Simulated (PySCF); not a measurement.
# CH7B2NO: a tour of settings, part 2 of 2

PySCF 2.14.0. Atoms count from 0.

### 4 Indirect couplings: BLYP/pcSseg-1

What the job is given:

```
{"job": {"kind": "j", "xc": "BLYP", "basis": "pcSseg-1"}, "charge": 0, "multiplicity": 1}
B      2.580027     0.204257    -0.336987
N      1.319353    -0.384002    -0.204078
B      0.049768     0.233375     0.014352
O     -1.002836    -0.602986     0.096006
C     -2.323892    -0.166796     0.296568
H      3.518023    -0.476892    -0.512359
H      2.668514     1.369058    -0.270002
H      1.265542    -1.392564    -0.267148
H     -0.041193     1.401803     0.115720
H     -2.697922     0.351025    -0.591060
H     -2.939677    -1.048252     0.481762
H     -2.394508     0.511288     1.151199
```

With the program's defaults for keys left out, this is: BLYP/pcSseg-1 indirect spin-spin coupling, non-relativistic, gas phase.

Log:

```text
coarse grid: 9752 points
cycle   1  E = -221.8104913212  dE =  3.551e-01  |g| = 7.935e-01  |ddm| = 2.855e+00
cycle   2  E = -221.3534484832  dE =  4.570e-01  |g| = 1.691e+00  |ddm| = 2.266e+00
cycle   3  E = -221.9208820078  dE = -5.674e-01  |g| = 2.487e-01  |ddm| = 1.854e+00
cycle   4  E = -221.9343734119  dE = -1.349e-02  |g| = 9.582e-02  |ddm| = 2.470e-01
cycle   5  E = -221.9358139378  dE = -1.441e-03  |g| = 4.836e-02  |ddm| = 8.123e-02
cycle   6  E = -221.9363189310  dE = -5.050e-04  |g| = 1.000e-02  |ddm| = 3.495e-02
cycle   7  E = -221.9363421717  dE = -2.324e-05  |g| = 2.680e-03  |ddm| = 8.582e-03
cycle   8  E = -221.9363439674  dE = -1.796e-06  |g| = 4.862e-04  |ddm| = 2.633e-03
final grid: 93432 points
cycle   9  E = -221.9884618001  dE = -4.172e-05  |g| = 1.088e-02  |ddm| = 2.199e-02
cycle  10  E = -221.9883913934  dE =  7.041e-05  |g| = 2.152e-02  |ddm| = 1.900e-02
cycle  11  E = -221.9884856049  dE = -9.421e-05  |g| = 2.586e-03  |ddm| = 1.274e-02
cycle  12  E = -221.9884870916  dE = -1.487e-06  |g| = 4.415e-04  |ddm| = 2.253e-03
cycle  13  E = -221.9884871273  dE = -3.563e-08  |g| = 2.062e-04  |ddm| = 4.080e-04
cycle  14  E = -221.9884871350  dE = -7.765e-09  |g| = 6.330e-05  |ddm| = 1.597e-04
cycle  15  E = -221.9884871360  dE = -9.233e-10  |g| = 7.210e-06  |ddm| = 5.921e-05
converged SCF energy = -221.9884871360

Indirect spin-spin couplings (Hz)
  i      j    bonds     total        FC       PSO       DSO        SD
  0 B    1 N    1    -29.374   -32.322     3.272    -0.064    -0.259
  0 B    2 B    2      2.435     2.444     0.051    -0.117     0.058
  0 B    3 O    3     -4.043    -3.703    -0.152     0.059    -0.247
  0 B    4 C    4      0.202     0.195     0.090    -0.091     0.009
  0 B    5 H    1    133.292   133.421    -0.995     0.544     0.322
  0 B    6 H    1    134.538   134.654    -1.019     0.573     0.330
  0 B    7 H    2     -1.398     0.125    -0.521    -0.906    -0.095
  0 B    8 H    3      1.974     2.167    -0.053    -0.118    -0.023
  1 N    2 B    1    -31.988   -33.833     2.112    -0.108    -0.159
  1 N    3 O    2      4.968     5.248    -0.373     0.001     0.091
  1 N    4 C    3     -2.165    -2.151    -0.020     0.037    -0.032
  1 N    5 H    2     -0.558    -1.107     0.467     0.106    -0.024
  1 N    6 H    2     -2.428    -3.045     0.528     0.095    -0.007
  1 N    7 H    1    -71.287   -67.953    -2.676    -0.336    -0.323
  1 N    8 H    2     -8.218    -8.542     0.262     0.070    -0.008
  1 N    9 H    4      0.171     0.143    -0.073     0.104    -0.003
  2 B    3 O    1    -20.290   -26.246     6.369    -0.134    -0.279
  2 B    4 C    2      1.188     1.415    -0.120    -0.114     0.006
  2 B    5 H    3      6.955     7.062     0.403    -0.503    -0.008
  2 B    6 H    3      4.640     4.743    -0.137     0.035    -0.001
  2 B    7 H    2     -1.848    -0.972    -0.257    -0.547    -0.071
  2 B    8 H    1    155.205   154.874    -1.153     1.174     0.310
  2 B    9 H    3      1.062     1.294    -0.001    -0.227    -0.004
  2 B   10 H    3      9.135     9.221     0.705    -0.818     0.026
  2 B   11 H    3      2.474     2.720    -0.145    -0.097    -0.005
  3 O    4 C    1      8.506    10.140    -1.532    -0.102         -
  3 O    5 H    4     -0.519    -0.559    -0.087     0.128         -
  3 O    6 H    4      0.212     0.223    -0.136     0.125         -
  3 O    7 H    3     -1.535    -1.851     0.421    -0.105         -
  3 O    8 H    2     -0.402    -1.364     0.800     0.162         -
  3 O    9 H    2     -2.070    -1.457    -0.775     0.161         -
  3 O   10 H    2     -8.564    -8.007    -0.673     0.116         -
  3 O   11 H    2     -1.508    -0.925    -0.756     0.173         -
  4 C    7 H    4     -0.270    -0.211     0.287    -0.346         -
  4 C    8 H    3      5.548     5.587     0.017    -0.055         -
  4 C    9 H    1    148.991   147.785     0.510     0.695         -
  4 C   10 H    1    152.554   151.409     0.470     0.675         -
  4 C   11 H    1    148.530   147.331     0.498     0.700         -
  5 H    6 H    2      5.858     6.269     1.826    -2.237         -
  5 H    7 H    3      6.612     6.951     0.079    -0.418         -
  5 H    8 H    4     -0.284    -0.012     0.982    -1.254         -
  5 H    9 H    6     -0.293    -0.143     0.591    -0.741         -
  5 H   11 H    6     -0.251    -0.099     0.597    -0.749         -
  6 H    7 H    3     10.137    10.921     2.405    -3.188         -
  6 H    8 H    4      0.600     0.496    -0.680     0.784         -
  6 H    9 H    6     -0.213    -0.110     0.349    -0.452         -
  6 H   10 H    6     -0.157     0.006     0.704    -0.867         -
  6 H   11 H    6     -0.158    -0.071     0.276    -0.364         -
  7 H    8 H    3      5.416     6.023     2.427    -3.034         -
  7 H    9 H    5     -0.200     0.007     0.942    -1.149         -
  7 H   11 H    5     -0.235    -0.008     1.043    -1.270         -
  8 H    9 H    4     -0.303    -0.250    -0.106     0.054         -
  8 H   10 H    4     -0.480    -0.156     1.531    -1.854         -
  8 H   11 H    4     -0.152    -0.201    -0.558     0.607         -
  9 H   10 H    2     -9.492    -9.230     2.476    -2.737         -
  9 H   11 H    2     -9.462    -9.238     2.402    -2.626         -
 10 H   11 H    2     -9.168    -8.899     2.481    -2.751         -
```

Wall time 16 s (1 thread of Intel Xeon Platinum 8488C, shared host); peak memory 0.46 GiB.

This basis has no tight s functions, so the Fermi-contact terms are rough.

Couplings of 1 Hz or more, nine at most for each number of bonds, with means over like pairs (isotopes 11B, 13C, 1H, 15N, 17O):

| pair | bonds | J (Hz) | Fermi contact (Hz) | dihedral (°) |
| --- | --- | --- | --- | --- |
| B2–H8 | 1 | 155.2 | 154.9 | – |
| C4–H9 | 1 | 150.0 | 148.8 | – |
| B0–H5 | 1 | 133.9 | 134.0 | – |
| N1–H7 | 1 | -71.3 | -68.0 | – |
| N1–B2 | 1 | -32.0 | -33.8 | – |
| B0–N1 | 1 | -29.4 | -32.3 | – |
| B2–O3 | 1 | -20.3 | -26.2 | – |
| O3–C4 | 1 | 8.5 | 10.1 | – |
| H9–H10 | 2 | -9.4 | -9.1 | – |
| N1–H8 | 2 | -8.2 | -8.5 | – |
| H5–H6 | 2 | 5.9 | 6.3 | – |
| N1–O3 | 2 | 5.0 | 5.2 | – |
| O3–H9 | 2 | -4.0 | -3.5 | – |
| B0–B2 | 2 | 2.4 | 2.4 | – |
| B2–H7 | 2 | -1.8 | -1.0 | – |
| N1–H5 | 2 | -1.5 | -2.1 | – |
| B0–H7 | 2 | -1.4 | 0.1 | – |
| H5–H7 | 3 | 8.4 | 8.9 | – |
| B2–H5 | 3 | 5.8 | 5.9 | – |
| C4–H8 | 3 | 5.5 | 5.6 | 1 |
| H7–H8 | 3 | 5.4 | 6.0 | 180 |
| B2–H9 | 3 | 4.2 | 4.4 | – |
| B0–O3 | 3 | -4.0 | -3.7 | 180 |
| N1–C4 | 3 | -2.2 | -2.2 | -179 |
| B0–H8 | 3 | 2.0 | 2.2 | 0 |
| O3–H7 | 3 | -1.5 | -1.9 | 0 |

The spin-dipole term was solved for some atoms only; pairs without it lack that part.

The response was solved for the nuclei of B, C, H, N alone, so couplings that need other nuclei can be missing.

Quadrupole couplings from the field gradients of the same density:

| atom | isotope | eQq/h (MHz) | η |
| --- | --- | --- | --- |
| O3 | 17O | -9.315 | 0.08 |
| B0 | 11B | 4.764 | 0.16 |
| B2 | 11B | 3.580 | 0.31 |
| N1 | 14N | 1.564 | 0.26 |

Shifts (PBE0/pcSseg-1, scaled to CDCl3 for protons on carbon, raw for the others) and these couplings together give the proton spectrum at 400 MHz below. Couplings to quadrupolar nuclei are left out.

¹H NMR δ 6.39 (br s, 1H), 5.26 (br, 2H), 4.68 (br, 1H), 3.97 (s, 3H).

### 5 Shielding tensors: BLYP/pcSseg-1

Settings changed since step 4:

```diff
@@ -1,2 +1,2 @@
-{"job": {"kind": "j", "xc": "BLYP", "basis": "pcSseg-1"}, "charge": 0, "multiplicity": 1}
+{"job": {"kind": "nmr", "xc": "BLYP", "basis": "pcSseg-1", "pop": true}, "charge": 0, "multiplicity": 1}
 B      2.580027     0.204257    -0.336987
```

With the program's defaults for keys left out, this is: GIAO BLYP/pcSseg-1 NMR shielding, non-relativistic, gas phase.

Log:

```text
coarse grid: 9752 points
cycle   1  E = -221.8104913212  dE =  3.551e-01  |g| = 7.935e-01  |ddm| = 2.855e+00
cycle   2  E = -221.3534484832  dE =  4.570e-01  |g| = 1.691e+00  |ddm| = 2.266e+00
cycle   3  E = -221.9208820078  dE = -5.674e-01  |g| = 2.487e-01  |ddm| = 1.854e+00
cycle   4  E = -221.9343734119  dE = -1.349e-02  |g| = 9.582e-02  |ddm| = 2.470e-01
cycle   5  E = -221.9358139378  dE = -1.441e-03  |g| = 4.836e-02  |ddm| = 8.123e-02
cycle   6  E = -221.9363189310  dE = -5.050e-04  |g| = 1.000e-02  |ddm| = 3.495e-02
cycle   7  E = -221.9363421717  dE = -2.324e-05  |g| = 2.680e-03  |ddm| = 8.582e-03
cycle   8  E = -221.9363439674  dE = -1.796e-06  |g| = 4.862e-04  |ddm| = 2.633e-03
final grid: 93432 points
cycle   9  E = -221.9884618001  dE = -4.172e-05  |g| = 1.088e-02  |ddm| = 2.199e-02
cycle  10  E = -221.9883913934  dE =  7.041e-05  |g| = 2.152e-02  |ddm| = 1.900e-02
cycle  11  E = -221.9884856049  dE = -9.421e-05  |g| = 2.586e-03  |ddm| = 1.274e-02
cycle  12  E = -221.9884870916  dE = -1.487e-06  |g| = 4.415e-04  |ddm| = 2.253e-03
cycle  13  E = -221.9884871273  dE = -3.563e-08  |g| = 2.062e-04  |ddm| = 4.080e-04
cycle  14  E = -221.9884871350  dE = -7.765e-09  |g| = 6.330e-05  |ddm| = 1.597e-04
cycle  15  E = -221.9884871360  dE = -9.233e-10  |g| = 7.210e-06  |ddm| = 5.921e-05
converged SCF energy = -221.9884871360

GIAO shielding tensors (ppm)
atom      isotropic    diamagn.    paramagn.     s11        s22        s33       span
  0 B       47.957     194.906    -146.949     10.477     16.522    116.873    106.396
  1 N       78.014     321.739    -243.725    -56.607     82.206    208.443    265.050
  2 B       61.709     198.161    -136.451     45.281     56.250     83.597     38.316
  3 O      185.078     397.522    -212.444     -5.423    234.784    325.874    331.297
  4 C      118.424     241.056    -122.632     86.831     92.820    175.622     88.791
  5 H       26.647      29.527      -2.879     24.681     27.348     27.913      3.232
  6 H       26.680      31.196      -4.517     24.076     27.492     28.471      4.395
  7 H       25.355      32.781      -7.426     22.685     25.818     27.562      4.877
  8 H       27.137      33.133      -5.997     25.849     27.050     28.511      2.662
  9 H       27.553      28.468      -0.915     24.157     25.625     32.877      8.719
 10 H       27.673      27.677      -0.004     24.101     26.169     32.748      8.648
 11 H       27.553      28.668      -1.115     24.383     25.764     32.512      8.129
```

Run time: 14 s. Hardware: 1 thread of Intel Xeon Platinum 8488C, shared host; peak memory 0.49 GiB.

This run: δ C4 59.6, B0 44.3, B2 30.6, N1 187.1, H7 6.44, H5 5.14 ppm (means over like atoms).

### 6 Nuclear shieldings: wB97X-D/pcSseg-1

Settings changed since step 5:

```diff
@@ -1,2 +1,2 @@
-{"job": {"kind": "nmr", "xc": "BLYP", "basis": "pcSseg-1", "pop": true}, "charge": 0, "multiplicity": 1}
+{"job": {"kind": "nmr", "xc": "wB97X-D", "basis": "pcSseg-1", "pop": false}, "charge": 0, "multiplicity": 1}
 B      2.580027     0.204257    -0.336987
```

Level: GIAO wB97X-D/pcSseg-1 NMR shielding, non-relativistic, gas phase.

Log:

```text
coarse grid: 9752 points
cycle   1  E = -221.8867232626  dE =  5.921e-01  |g| = 6.412e-01  |ddm| = 2.721e+00
cycle   2  E = -221.8760058544  dE =  1.072e-02  |g| = 7.391e-01  |ddm| = 7.985e-01
cycle   3  E = -221.9676117809  dE = -9.161e-02  |g| = 5.187e-02  |ddm| = 4.425e-01
cycle   4  E = -221.9680730873  dE = -4.613e-04  |g| = 3.230e-02  |ddm| = 5.394e-02
cycle   5  E = -221.9682762566  dE = -2.032e-04  |g| = 7.266e-03  |ddm| = 2.156e-02
cycle   6  E = -221.9682876791  dE = -1.142e-05  |g| = 9.245e-04  |ddm| = 6.094e-03
cycle   7  E = -221.9682879918  dE = -3.127e-07  |g| = 2.850e-04  |ddm| = 1.672e-03
final grid: 93432 points
cycle   8  E = -222.0024224865  dE = -9.290e-05  |g| = 7.010e-03  |ddm| = 2.888e-02
cycle   9  E = -222.0024229778  dE = -4.913e-07  |g| = 7.271e-03  |ddm| = 8.593e-03
cycle  10  E = -222.0024330111  dE = -1.003e-05  |g| = 4.576e-04  |ddm| = 3.439e-03
cycle  11  E = -222.0024330641  dE = -5.297e-08  |g| = 3.040e-04  |ddm| = 8.438e-04
cycle  12  E = -222.0024330829  dE = -1.886e-08  |g| = 7.488e-05  |ddm| = 3.379e-04
cycle  13  E = -222.0024330842  dE = -1.298e-09  |g| = 2.500e-05  |ddm| = 7.879e-05
cycle  14  E = -222.0024330844  dE = -1.869e-10  |g| = 5.821e-06  |ddm| = 4.179e-05
converged SCF energy = -222.0024330844

GIAO shielding tensors (ppm)
atom      isotropic    diamagn.    paramagn.     s11        s22        s33       span
  0 B       56.007     194.224    -138.217     20.313     23.883    123.826    103.513
  1 N       99.867     323.537    -223.670    -26.900    101.632    224.870    251.769
  2 B       68.920     197.546    -128.626     54.513     61.467     90.780     36.267
  3 O      217.400     397.455    -180.055     39.820    267.283    345.097    305.277
  4 C      129.456     241.884    -112.427    100.213    105.496    182.660     82.447
  5 H       26.673      29.443      -2.770     24.868     27.164     27.987      3.119
  6 H       26.689      30.917      -4.229     24.215     27.309     28.542      4.328
  7 H       25.700      32.823      -7.123     22.190     26.989     27.921      5.731
  8 H       27.219      32.959      -5.740     25.540     27.504     28.614      3.074
  9 H       27.757      28.450      -0.693     24.118     25.862     33.291      9.173
 10 H       27.796      27.575       0.222     24.006     26.181     33.202      9.197
 11 H       27.763      28.647      -0.884     24.318     26.030     32.941      8.623
```

It took 11 s on 1 thread of Intel Xeon Platinum 8488C, shared host; peak memory 0.56 GiB.

This run: δ C4 57.6, B0 44.9, B2 31.9, N1 166.2, H7 6.13, H5 5.15 ppm (means over like atoms).

### 7 Run by run: NMR shifts

Shifts (ppm) of some atoms, chosen among heavy atoms and hydrogens apart, means over like atoms, with basis size and wall time:

| run | C4 | H7 | H9 | B0 | B2 | N1 | O3 | functions | time |
| --- | --- | --- | --- | --- | --- | --- | --- | --- | --- |
| PBE0/pcSseg-1 | 57.4 | 6.39 | 4.10 | 46.0 | 32.2 | 175.4 | 128.8 | 120 | 20 s |
| BLYP/pcSseg-1 | 59.6 | 6.44 | 4.21 | 44.3 | 30.6 | 187.1 | 150.5 | 120 | 14 s |
| wB97X-D/pcSseg-1 | 57.6 | 6.13 | 4.06 | 44.9 | 31.9 | 166.2 | 117.3 | 120 | 11 s |

### 8 Outcome

This closing draws on all 2 parts.

| quantity | value |
| --- | --- |
| ¹³C shifts against TMS (PBE0/pcSseg-1) | 57.4 ppm |
| ¹H shifts against TMS (PBE0/pcSseg-1, means over atoms taken as alike) | 6.39, 5.26, 4.68, 4.10 ppm |
| ¹¹B shifts against BF3·OEt2 (PBE0/pcSseg-1) | 46.0, 32.2 ppm |
| ¹⁵N shifts against NH3 (PBE0/pcSseg-1) | 175.4 ppm |
| ¹⁷O shifts against H2O (PBE0/pcSseg-1) | 128.8 ppm |
| surface potential, least and greatest | -0.89 V and 1.31 V |
| lowest singlet (PBE0/def2-SVPD) | 6.65 eV (186 nm), f = 0.001 |
| brightest single state of those computed | state 2, 7.01 eV, f = 0.427 |
| lowest triplet | 5.83 eV |
| largest coupling of the table (BLYP/pcSseg-1) | ¹J(B,H) B2–H8, 155.2 Hz |
| range of the shift of O3 | 117.3 to 150.5 ppm |

Single values in the summary come from the first run of each kind that ended normally (PBE0/pcSseg-1; PBE0/def2-SVPD; BLYP/pcSseg-1), which need not be the best level. At PBE0/pcSseg-1: The largest span, 321 ppm, is at O3, where the paramagnetic term is -190 ppm. At PBE0/pcSseg-1, counted by nearest atom on the grid, the HOMO lies on O3 35 %; N1 35 %, the LUMO on B0 37 %; B2 19 %. The first singlet state (HOMO−1→LUMO 0.86, HOMO−2→LUMO 0.11) lies at 6.65 eV and is dark; of the 6 states computed, the strongest absorption comes from state 2 at 7.01 eV. The lowest triplet lies 0.82 eV below the lowest singlet (triplets in Tamm-Dancoff, singlets in full TDDFT). In the run at BLYP/pcSseg-1, the largest coupling of the table is B2–H8, 155.2 Hz, of which the Fermi-contact term gives 154.9 Hz. Couplings across rotatable bonds belong to this one conformer; where others are populated, the observed values are averages. Across the 3 runs the shift of O3 moves most, between 117.3 (wB97X-D/pcSseg-1) and 150.5 ppm (BLYP/pcSseg-1). Couplings from bases without tight functions are rough.
